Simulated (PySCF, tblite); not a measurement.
# C5H5NO: bond homolysis, EPR parameters, part 3 of 4

tblite 0.8.0 and PySCF 2.14.0. Atoms count from 0.

### Step 18. Harmonic vibrations with GFN2-xTB

The job: settings as JSON, then the geometry in Å.

```
{"job": {"kind": "ir", "xc": "GFN2-xTB", "basis": "xTB"}, "charge": 0, "multiplicity": 2}
C     -1.889875    -0.509915    -0.564697
C     -0.760524     0.008270    -0.069534
C     -0.755219     1.284289     0.541439
N     -0.754700     2.318174     1.037116
C      0.528946    -0.759684    -0.152883
C      1.681081    -0.141338     0.395230
O      0.552327    -1.873073    -0.679219
H     -2.830516     0.012758    -0.523495
H     -1.866672    -1.485532    -1.023576
H      1.640878     0.833398     0.847813
H      2.622001    -0.662962     0.355015
```

What it wrote:

```text
mode    cm-1     km/mol
  1      34.7     19.03
  2     158.6     12.08
  3     226.5      2.15
  4     264.7      5.03
  5     339.6      3.29
  6     400.6      6.20
  7     401.5      4.34
  8     496.9     11.07
  9     524.6     11.27
 10     550.6      0.15
 11     680.2     11.76
 12     749.0      8.36
 13     769.7     35.61
 14     909.1      9.53
 15     925.3     25.73
 16     980.5      5.98
 17    1185.4      7.65
 18    1252.6     45.09
 19    1363.3      2.07
 20    1377.9     23.79
 21    1538.8    165.72
 22    1623.0     18.72
 23    2370.3    138.68
 24    3097.9      0.65
 25    3106.0      1.74
 26    3137.8      4.86
 27    3161.1      2.23
ZPE 189.167  H(298)-E 211.143  G(298)-E 105.651 kJ/mol  S 353.82 J/(mol K)
```

Which atoms move in the most intense modes:

```
cm⁻¹  km/mol                                atoms
  35    19.0   O6 34 %, C5 23 %, C0 15 %, N3 11 %
 770    35.6  C4 36 %, C5 16 %, H10 12 %, H9 11 %
 925    25.7            H8 41 %, H7 35 %, C0 24 %
1253    45.1           C1 37 %, C4 35 %, H10 10 %
1378    23.8           H9 32 %, H10 26 %, C5 22 %
1539   165.7                     C4 60 %, O6 37 %
1623    18.7                     C1 53 %, C0 41 %
2370   138.7                     C2 60 %, N3 39 %
```

### Step 19. Single point (C5H4NO radical, [CH2]C(=O)C(=C)C#N): PBE0-D3(BJ)/def2-TZVP

Geometry: GFN2-xTB.

Settings changed since step 18:

```diff
@@ -1,2 +1,2 @@
-{"job": {"kind": "ir", "xc": "GFN2-xTB", "basis": "xTB"}, "charge": 0, "multiplicity": 2}
+{"job": {"kind": "sp", "xc": "PBE0", "basis": "def2-TZVP", "d3": "d3bj", "grid": 2}, "charge": 0, "multiplicity": 2}
 C     -1.889875    -0.509915    -0.564697
```

What it wrote:

```text
coarse grid: 10064 points
cycle   1  E = -322.4075963153  dE =  1.145e+00  |g| = 6.274e-01  |ddm| = 2.057e+00
cycle   2  E = -320.9900198930  dE =  1.418e+00  |g| = 1.803e+00  |ddm| = 3.192e+00
cycle   3  E = -322.5499535959  dE = -1.560e+00  |g| = 2.228e-01  |ddm| = 2.786e+00
cycle   4  E = -322.5666482416  dE = -1.669e-02  |g| = 1.769e-01  |ddm| = 3.961e-01
cycle   5  E = -322.5783596534  dE = -1.171e-02  |g| = 7.024e-02  |ddm| = 2.230e-01
cycle   6  E = -322.5805811706  dE = -2.222e-03  |g| = 2.033e-02  |ddm| = 6.394e-02
cycle   7  E = -322.5809158272  dE = -3.347e-04  |g| = 9.911e-03  |ddm| = 3.126e-02
cycle   8  E = -322.5810437296  dE = -1.279e-04  |g| = 4.992e-03  |ddm| = 2.649e-02
cycle   9  E = -322.5810879631  dE = -4.423e-05  |g| = 2.918e-03  |ddm| = 9.700e-03
cycle  10  E = -322.5811013677  dE = -1.340e-05  |g| = 2.005e-03  |ddm| = 5.607e-03
cycle  11  E = -322.5811098280  dE = -8.460e-06  |g| = 8.961e-04  |ddm| = 5.254e-03
final grid: 99728 points
cycle  12  E = -322.5683241449  dE = -3.824e-05  |g| = 6.880e-03  |ddm| = 6.604e-02
cycle  13  E = -322.5682770408  dE =  4.710e-05  |g| = 1.314e-02  |ddm| = 1.673e-02
cycle  14  E = -322.5683437319  dE = -6.669e-05  |g| = 1.473e-03  |ddm| = 1.376e-02
cycle  15  E = -322.5683447849  dE = -1.053e-06  |g| = 5.460e-04  |ddm| = 2.025e-03
cycle  16  E = -322.5683451091  dE = -3.243e-07  |g| = 3.903e-04  |ddm| = 6.333e-04
cycle  17  E = -322.5683454441  dE = -3.350e-07  |g| = 2.727e-04  |ddm| = 8.041e-04
cycle  18  E = -322.5683456748  dE = -2.306e-07  |g| = 2.210e-04  |ddm| = 8.667e-04
cycle  19  E = -322.5683458025  dE = -1.278e-07  |g| = 6.925e-05  |ddm| = 8.682e-04
cycle  20  E = -322.5683458110  dE = -8.476e-09  |g| = 2.853e-05  |ddm| = 2.024e-04
converged SCF energy = -322.5683458110
```

It took 69 s on 1 thread of Intel Xeon at 2.50GHz, shared host; peak memory 0.69 GiB.

### Step 20. Optimising the geometry with GFN2-xTB

This step treats C₅H₄NO radical, labelled `[CH]=C(C#N)C(C)=O` (the label fixes atoms and charge, not where charge and spin sit).

The job: settings as JSON, then the geometry in Å.

```
{"job": {"kind": "relax", "xc": "GFN2-xTB", "basis": "xTB"}, "charge": 0, "multiplicity": 2}
C     -1.888500    -0.536400    -0.525200
C     -0.778500     0.050700    -0.134600
C     -0.739100     1.345200     0.425000
N     -0.748800     2.428900     0.833400
C      0.532800    -0.704700    -0.196000
C      1.721900     0.051000     0.285300
O      0.580100    -1.811200    -0.669900
H     -1.867200    -1.522200    -0.915200
H      1.854500     0.972700    -0.268400
H      1.580200     0.315800     1.346000
H      2.622700    -0.556200     0.181300
```

What it wrote:

```text
step      E/eV     max force
  0    -531.86065    1.714
  1    -531.81558    5.079
  2    -531.90285    0.617
  3    -531.91004    0.784
  4    -531.92173    0.429
  5    -531.93549    0.338
  6    -531.93974    0.400
  7    -531.94493    0.216
  8    -531.95349    0.268
  9    -531.95923    0.357
 10    -531.96681    0.386
 11    -531.97487    0.309
 12    -531.98174    0.253
 13    -531.98491    0.180
 14    -531.98605    0.090
 15    -531.98675    0.107
 16    -531.98731    0.082
 17    -531.98768    0.054
 18    -531.98795    0.058
 19    -531.98825    0.069
 20    -531.98867    0.089
 21    -531.98903    0.068
 22    -531.98922    0.026
 23    -531.98929    0.022
 24    -531.98934    0.024
 25    -531.98940    0.026
 26    -531.98943    0.013
 27    -531.98945    0.011
 28    -531.98946    0.012
 29    -531.98948    0.018
 30    -531.98950    0.020
 31    -531.98952    0.012
 32    -531.98954    0.012
 33    -531.98955    0.012
 34    -531.98957    0.014
 35    -531.98958    0.011
 36    -531.98959    0.005
```

The steps of the relaxation: (not every step is listed) (the energy doesn't fall at every step)

```
step  energy from step 0 (eV)  largest force (eV/Å)
   0                   0.0000                1.7136
   1                   0.0451                5.0790
   2                  -0.0422                0.6166
   3                  -0.0494                0.7845
   4                  -0.0611                0.4290
   5                  -0.0748                0.3382
   6                  -0.0791                0.4005
   7                  -0.0843                0.2155
   8                  -0.0928                0.2676
  10                  -0.1062                0.3860
  12                  -0.1211                0.2531
  14                  -0.1254                0.0895
  16                  -0.1267                0.0819
  18                  -0.1273                0.0583
  20                  -0.1280                0.0892
  22                  -0.1286                0.0256
  24                  -0.1287                0.0241
  26                  -0.1288                0.0128
  28                  -0.1288                0.0117
  30                  -0.1289                0.0195
  31                  -0.1289                0.0121
  32                  -0.1289                0.0116
  33                  -0.1289                0.0117
  34                  -0.1289                0.0140
  35                  -0.1289                0.0112
  36                  -0.1289                0.0050
```

Distances of close pairs at the start and the end, largest changes first:

```
 bond  before (Å)  after (Å)  change (Å)
C1–C4       1.515      1.534      +0.020
C5–H9       1.102      1.089      -0.013
C2–N3       1.158      1.145      -0.013
C0–C1       1.315      1.304      -0.011
C4–C5       1.489      1.499      +0.010
C1–C2       1.411      1.420      +0.009
C4–O6       1.205      1.197      -0.008
C5–H8       1.083      1.089      +0.006
```

The final coordinates are the input of the step that follows.

### Step 21. Infrared spectrum with GFN2-xTB

The job: settings as JSON, then the geometry in Å.

```
{"job": {"kind": "ir", "xc": "GFN2-xTB", "basis": "xTB"}, "charge": 0, "multiplicity": 2}
C     -1.879211    -0.539201    -0.524231
C     -0.750671    -0.011261    -0.137881
C     -0.714467     1.303821     0.395863
N     -0.693583     2.365189     0.824568
C      0.601068    -0.732835    -0.216606
C      1.743054     0.083662     0.308080
O      0.695875    -1.840482    -0.659156
H     -2.189965    -1.467619    -0.945398
H      1.828300     1.010130    -0.258001
H      1.563660     0.348551     1.349108
H      2.665961    -0.486219     0.225293
```

What it wrote:

```text
mode    cm-1     km/mol
  1     -11.1     10.71
  2     144.6      1.33
  3     157.1      7.50
  4     232.7      5.68
  5     258.0      2.88
  6     366.7      5.15
  7     438.8      0.72
  8     484.2      5.11
  9     540.3      2.66
 10     612.7      5.32
 11     709.2      0.66
 12     713.5     25.06
 13     723.8    134.86
 14     977.9     24.26
 15     979.7     22.12
 16    1074.0     28.05
 17    1117.3    166.83
 18    1362.7     36.10
 19    1435.8     13.31
 20    1436.8     14.94
 21    1658.1     23.42
 22    1790.5    416.16
 23    2378.9    172.31
 24    3018.3      1.59
 25    3028.2      2.22
 26    3045.7      6.05
 27    3196.0      5.93
ZPE 190.761  H(298)-E 213.456  G(298)-E 104.945 kJ/mol  S 363.95 J/(mol K)
```

Which atoms move in the most intense modes:

```
cm⁻¹  km/mol                                atoms
 714    25.1                     H7 78 %, C0 13 %
 724   134.9            H7 44 %, C0 22 %, C5 10 %
 978    24.3   C5 27 %, H8 17 %, C4 16 %, H9 15 %
1074    28.1                     C1 58 %, N3 13 %
1117   166.8           C4 43 %, H10 24 %, C5 17 %
1363    36.1  H8 31 %, H9 31 %, H10 19 %, C5 19 %
1790   416.2                     C4 59 %, O6 37 %
2379   172.3                     C2 60 %, N3 39 %
```

### Step 22. Single point (C5H4NO radical, [CH]=C(C#N)C(C)=O): PBE0-D3(BJ)/def2-TZVP

Geometry: GFN2-xTB.

Settings changed since step 21:

```diff
@@ -1,2 +1,2 @@
-{"job": {"kind": "ir", "xc": "GFN2-xTB", "basis": "xTB"}, "charge": 0, "multiplicity": 2}
+{"job": {"kind": "sp", "xc": "PBE0", "basis": "def2-TZVP", "d3": "d3bj", "grid": 2}, "charge": 0, "multiplicity": 2}
 C     -1.879211    -0.539201    -0.524231
```

What it wrote:

```text
coarse grid: 10064 points
cycle   1  E = -322.3817162502  dE =  1.157e+00  |g| = 6.269e-01  |ddm| = 2.059e+00
cycle   2  E = -321.2899615906  dE =  1.092e+00  |g| = 1.665e+00  |ddm| = 2.495e+00
cycle   3  E = -322.5200675691  dE = -1.230e+00  |g| = 2.159e-01  |ddm| = 2.126e+00
cycle   4  E = -322.5424998800  dE = -2.243e-02  |g| = 1.018e-01  |ddm| = 3.493e-01
cycle   5  E = -322.5469068116  dE = -4.407e-03  |g| = 5.140e-02  |ddm| = 1.154e-01
cycle   6  E = -322.5482491706  dE = -1.342e-03  |g| = 1.476e-02  |ddm| = 4.871e-02
cycle   7  E = -322.5483840701  dE = -1.349e-04  |g| = 1.070e-02  |ddm| = 2.262e-02
cycle   8  E = -322.5484698795  dE = -8.581e-05  |g| = 4.300e-03  |ddm| = 1.471e-02
cycle   9  E = -322.5485065058  dE = -3.663e-05  |g| = 2.383e-03  |ddm| = 9.432e-03
cycle  10  E = -322.5485287748  dE = -2.227e-05  |g| = 1.250e-03  |ddm| = 8.012e-03
cycle  11  E = -322.5485376513  dE = -8.876e-06  |g| = 8.276e-04  |ddm| = 6.138e-03
final grid: 99728 points
cycle  12  E = -322.5365287999  dE = -3.995e-05  |g| = 8.016e-03  |ddm| = 6.099e-02
cycle  13  E = -322.5364613940  dE =  6.741e-05  |g| = 1.571e-02  |ddm| = 1.938e-02
cycle  14  E = -322.5365527000  dE = -9.131e-05  |g| = 1.520e-03  |ddm| = 1.487e-02
cycle  15  E = -322.5365535795  dE = -8.795e-07  |g| = 5.336e-04  |ddm| = 1.618e-03
cycle  16  E = -322.5365537212  dE = -1.417e-07  |g| = 3.007e-04  |ddm| = 5.904e-04
cycle  17  E = -322.5365538130  dE = -9.180e-08  |g| = 1.364e-04  |ddm| = 3.716e-04
cycle  18  E = -322.5365538656  dE = -5.257e-08  |g| = 1.065e-04  |ddm| = 3.434e-04
cycle  19  E = -322.5365539028  dE = -3.727e-08  |g| = 5.466e-05  |ddm| = 3.670e-04
cycle  20  E = -322.5365539098  dE = -6.977e-09  |g| = 1.654e-05  |ddm| = 1.755e-04
converged SCF energy = -322.5365539098
```

It took 69 s on 1 thread of Intel Xeon at 2.50GHz, shared host; peak memory 0.88 GiB.

### Step 23. Optimising the geometry with GFN2-xTB

This step treats C₄H₂NO radical, labelled `C=C([C]=O)C#N` (the label fixes atoms and charge, not where charge and spin sit).

The job: settings as JSON, then the geometry in Å.

```
{"job": {"kind": "relax", "xc": "GFN2-xTB", "basis": "xTB"}, "charge": 0, "multiplicity": 2}
C     -1.888500    -0.536400    -0.525200
C     -0.778500     0.050700    -0.134600
C     -0.739100     1.345200     0.425000
N     -0.748800     2.428900     0.833400
C      0.532800    -0.704700    -0.196000
O      0.568700    -1.818800    -0.667700
H     -2.856400    -0.023900    -0.476600
H     -1.867200    -1.522200    -0.915200
```

What it wrote:

```text
step      E/eV     max force
  0    -445.96829    2.673
  1    -445.91688    5.205
  2    -446.06034    2.174
  3    -446.06443    2.351
  4    -446.11320    0.816
  5    -446.15772    1.291
  6    -446.01000    6.206
  7    -446.21309    3.693
  8    -446.18825    4.101
  9    -446.22430    3.413
 10    -446.23537    3.276
 11    -446.33799    2.576
 12    -446.43927    1.314
 13    -446.49064    0.978
 14    -446.54635    0.914
 15    -446.59878    1.314
 16    -446.64166    1.110
 17    -446.69185    0.829
 18    -446.71704    0.582
 19    -446.72904    1.093
 20    -446.74822    0.535
 21    -446.77506    0.727
 22    -446.81376    0.492
 23    -446.83385    0.527
 24    -446.85396    0.722
 25    -446.87507    0.642
 26    -446.88897    1.001
 27    -446.89808    0.455
 28    -446.90233    0.344
 29    -446.90808    0.233
 30    -446.91207    0.239
 31    -446.91622    0.200
 32    -446.91818    0.124
 33    -446.91908    0.158
 34    -446.91971    0.105
 35    -446.92046    0.093
 36    -446.92188    0.095
 37    -446.92261    0.122
 38    -446.92343    0.107
 39    -446.92387    0.093
 40    -446.92427    0.141
 41    -446.92472    0.161
 42    -446.92524    0.136
 43    -446.92562    0.069
 44    -446.92576    0.030
 45    -446.92580    0.022
 46    -446.92585    0.020
 47    -446.92591    0.023
 48    -446.92596    0.018
 49    -446.92599    0.018
 50    -446.92601    0.016
 51    -446.92603    0.017
 52    -446.92605    0.018
 53    -446.92607    0.011
 54    -446.92608    0.006
```

Step by step: (not every step is listed) (the energy doesn't fall at every step)

```
step  energy from step 0 (eV)  largest force (eV/Å)
   0                   0.0000                2.6733
   1                   0.0514                5.2046
   2                  -0.0920                2.1738
   3                  -0.0961                2.3514
   4                  -0.1449                0.8161
   5                  -0.1894                1.2906
   6                  -0.0417                6.2060
   7                  -0.2448                3.6926
   8                  -0.2200                4.1009
  12                  -0.4710                1.3144
  16                  -0.6734                1.1105
  20                  -0.7799                0.5345
  24                  -0.8857                0.7217
  28                  -0.9340                0.3441
  32                  -0.9499                0.1240
  36                  -0.9536                0.0946
  40                  -0.9560                0.1405
  44                  -0.9575                0.0299
  48                  -0.9577                0.0185
  49                  -0.9577                0.0175
  50                  -0.9577                0.0162
  51                  -0.9577                0.0170
  52                  -0.9578                0.0179
  53                  -0.9578                0.0112
  54                  -0.9578                0.0060
```

Close pairs (by a distance rule), those that changed most:

```
 bond  before (Å)  after (Å)  change (Å)
C1–C4       1.515      1.339      -0.175
C0–C1       1.315      1.397      +0.082
C4–O5       1.210      1.161      -0.050
C0–H6       1.096      1.071      -0.025
C2–N3       1.158      1.144      -0.014
C1–C2       1.411      1.423      +0.013
C0–H7       1.060      1.072      +0.011
```

The end geometry stands in the next job.

### Step 24. Infrared spectrum with GFN2-xTB

The job: settings as JSON, then the geometry in Å.

```
{"job": {"kind": "ir", "xc": "GFN2-xTB", "basis": "xTB"}, "charge": 0, "multiplicity": 2}
C     -2.125839    -0.520076    -0.550409
C     -0.837739    -0.113020    -0.192870
C     -0.636572     1.182742     0.360873
N     -0.520698     2.232316     0.801326
C      0.293610    -0.819926    -0.309714
O      1.296887    -1.397374    -0.394821
H     -2.951304     0.146591    -0.403440
H     -2.295439    -1.492463    -0.967891
```

What it wrote:

```text
mode    cm-1     km/mol
  1     110.6      5.22
  2     209.5      0.38
  3     218.7     12.19
  4     311.7      0.90
  5     453.6      3.65
  6     479.4      6.74
  7     528.2      5.46
  8     584.4     63.59
  9     590.4      7.95
 10     792.8      4.72
 11     938.7      2.40
 12    1264.0     20.67
 13    1322.3     35.85
 14    1405.9     15.24
 15    2202.2   1146.85
 16    2385.6    172.74
 17    3150.9      4.13
 18    3199.0      8.17
ZPE 120.512  H(298)-E 139.340  G(298)-E 40.899 kJ/mol  S 330.18 J/(mol K)
```

The strongest bands and the atoms that carry them (share of the mass-weighted mode):

```
cm⁻¹  km/mol                               atoms
 219    12.2  C4 23 %, C1 19 %, O5 18 %, N3 13 %
 584    63.6           H7 43 %, H6 32 %, C0 24 %
1264    20.7                             C1 68 %
1322    35.9           C1 53 %, H6 18 %, H7 12 %
1406    15.2  H6 30 %, H7 29 %, C0 29 %, C1 12 %
2202  1146.8                    C4 66 %, O5 25 %
2386   172.7                    C2 58 %, N3 38 %
3199     8.2           H6 56 %, H7 34 %, C0 10 %
```

(Continued in part 4 of 4.)
